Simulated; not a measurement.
# PHF2 (difluorophosphine): B2PLYP/STO-3G

What is the electronic atomisation energy of PHF2 (difluorophosphine) at B2PLYP/STO-3G? 

Program for the calculation: unnamed code.

65 further runs of the same task are left out: 6 that didn't finish, 59 set aside as unsound or not needed.

## Step 1: The system as given

The species is PHF2 (4 atoms), meant as a singlet with charge 0. SMILES: `FPF`. The shape is that of a GFN2-xTB optimisation.

Bond lengths: F1–P2 1.617 Å, P2–F3 1.617 Å, P2–H4 1.418 Å. Angles: F1–P2–F3 94.7°, F1–P2–H4 92.6°, F3–P2–H4 92.6°.

## Step 2: A single-point energy at B2PLYP/STO-3G

Contents of job.yaml:

```yaml
crystal:
  periodic: [false, false, false]
  atoms:
    - symbol: F
      position_ang: [1.200700, 0.603880, -0.244050]
    - symbol: P
      position_ang: [-0.020800, -0.433020, -0.460000]
    - symbol: F
      position_ang: [-1.177160, 0.665480, -0.195640]
    - symbol: H
      position_ang: [-0.002740, -0.836340, 0.899690]
basis:
  gaussian:
    orbitals: STO-3G
hamiltonian:
  xc: {name: B2PLYP}
correlation:
  frozen_orbitals: {F: 1, H: 0, P: 5}
accuracy: high
```

Started as:

```bash
dft run job.yaml --threads 1 --pin off --max-ram 2610MiB --events-out events.jsonl --progress --plain --runs-dir runs
```

Output:

```text
Warning: RAYON_NUM_THREADS=1 ignored (pool sized by the plan → 1); use --threads N
Functional definition: B2PLYP
  name "B2PLYP"
  parameter a = 0.53
  parameter c = 0.27
  exchange = (1 - a)*b88_x + a*exact_x
  correlation = (1 - c)*lyp_c + c*(mp2_os + mp2_ss)
361 factors; integrals over basis functions are off by at most 2.7e-8 eV
mean field evaluation 1: about -14540.7146 eV, gradient 2.3e1 eV
mean field evaluation 2: about -14540.7523 eV, gradient 2.3e1 eV
mean field evaluation 4: about -14542.9976 eV, gradient 5.6e-1 eV
mean field evaluation 8: about -14542.9992 eV, gradient 2.6e-3 eV
mean field evaluation 16: about -14542.9992 eV, gradient 6.2e-8 eV
mean field -14542.99917963 eV, -534.4453622526 hartree, gradient 5.8e-8 eV, S^2 0.000000; 0 other end points of the search recorded, 0 dependent functions left out
7 core orbitals not correlated: weight in the atoms' cores, before any rotation towards them, 1.000 or more for the frozen orbitals, at most 0.000 for the correlated occupied ones
reference -14542.99919214 eV, -534.4453627122 hartree; 10, 10 occupied and 3, 3 virtual orbitals, 361 factors
second order -2.59864568 eV of doubles, -0.00000000 eV of singles
Total energy: -14543.70082647 eV, -534.4711472984 hartree
```

Run time: 1.4 s. Hardware: 1 thread of Arm Neoverse V1, shared host; peak memory 0.094 GiB.

## Step 3: The F atom

Contents of molecule.yaml:

```yaml
crystal:
  periodic: [false, false, false]
  atoms:
    - {symbol: F, position_ang: [0.000000, 0.000000, 0.000000]}
basis:
  gaussian:
    orbitals: STO-3G
correlation:
  frozen_orbitals: {F: 1}
magnetization:
  spin_polarized: true
  initial_magnetization: 1
hamiltonian:
  xc: {name: B2PLYP}
accuracy: high
```

Started as:

```bash
dft run molecule.yaml --threads 1 --pin off --max-ram 2610MiB --events-out events.jsonl --progress --plain --runs-dir runs
```

Output:

```text
Warning: RAYON_NUM_THREADS=1 ignored (pool sized by the plan → 1); use --threads N
[... 6 set-up lines as earlier in the session ...]
15 factors; integrals over basis functions are off by at most 1.2e-9 eV
mean field evaluation 1: about -2671.8152 eV, gradient 1.3e-12 eV
mean field evaluation 2: about -2671.8159 eV, gradient 7.1e-12 eV
mean field -2671.81592848 eV, -98.1874243497 hartree, gradient 0.0e0 eV, S^2 0.750000; 0 other end points of the search recorded, 0 dependent functions left out
1 core orbitals not correlated: weight in the atoms' cores, before any rotation towards them, 1.000 or more for the frozen orbitals, at most 0.000 for the correlated occupied ones
reference -2671.81593295 eV, -98.1874245139 hartree; 4, 3 occupied and 0, 1 virtual orbitals, 15 factors
second order 0.00000000 eV of doubles, 0.00000000 eV of singles
Total energy: -2671.81593295 eV, -98.1874245139 hartree
```

It took 0.18 s on 1 thread of Arm Neoverse V1, shared host.

## Step 4: The H atom, same level

Contents of in.yaml:

```yaml
crystal:
  periodic: [false, false, false]
  atoms:
    - {symbol: H, position_ang: [0.000000, 0.000000, 0.000000]}
basis:
  gaussian: {orbitals: STO-3G}
magnetization: {spin_polarized: true, initial_magnetization: 1}
hamiltonian: {xc: {name: B2PLYP}}
correlation: {frozen_orbitals: {H: 0}}
accuracy: high
```

Run the same way, it converges to -0.46478 Eh (log not shown).

## Step 5: The P atom, same level

Contents of input.yaml:

```yaml
crystal:
  periodic: [false, false, false]
  atoms:
    - {symbol: P, position_ang: [0.000000, 0.000000, 0.000000]}
basis:
  gaussian:
    orbitals: STO-3G
accuracy: high
hamiltonian:
  xc: {name: B2PLYP}
correlation:
  frozen_orbitals: {P: 5}
magnetization:
  spin_polarized: true
  initial_magnetization: 3
```

Started as:

```bash
dft run input.yaml --threads 1 --pin off --max-ram 2610MiB --events-out events.jsonl --progress --plain --runs-dir runs
```

Output:

```text
Warning: RAYON_NUM_THREADS=1 ignored (pool sized by the plan → 1); use --threads N
[... 6 set-up lines as earlier in the session ...]
42 factors; integrals over basis functions are off by at most 2.5e-9 eV
mean field evaluation 1: about -9176.4421 eV, gradient 4.7e-1 eV
mean field evaluation 2: about -9176.4428 eV, gradient 4.7e-1 eV
mean field evaluation 4: about -9176.4432 eV, gradient 2.2e-5 eV
mean field evaluation 8: about -9176.4432 eV, gradient 8.1e-12 eV
mean field -9176.44320312 eV, -337.2280676981 hartree, gradient 7.9e-12 eV, S^2 3.750000; 0 other end points of the search recorded, 0 dependent functions left out
5 core orbitals not correlated: weight in the atoms' cores, before any rotation towards them, 1.000 or more for the frozen orbitals, at most 0.000 for the correlated occupied ones
reference -9176.44321346 eV, -337.2280680780 hartree; 4, 1 occupied and 0, 3 virtual orbitals, 42 factors
second order 0.00000000 eV of doubles, 0.00000000 eV of singles
Total energy: -9176.44321346 eV, -337.2280680780 hartree
```

Wall time 0.32 s (1 thread of Arm Neoverse V1, shared host).

## Step 6: What came out

Level: B2PLYP/STO-3G, 7 core orbitals frozen.

| quantity | value |
| --- | --- |
| molecule: total energy | -534.47115 Eh |
| F atom: total energy | -98.18742 Eh |
| F atom: ⟨S²⟩ | 0.750 |
| H atom: total energy | -0.46478 Eh |
| H atom: ⟨S²⟩ | 0.750 |
| P atom: total energy | -337.22807 Eh |
| P atom: ⟨S²⟩ | 3.750 |
| electronic atomisation energy | 10.979 eV |

**Reading.** Taking the molecule apart into free atoms costs 10.98 eV (1059 kJ/mol), before zero-point energy and without spin-orbit coupling. In a minimal basis such a difference can be off by several eV, whatever the method.
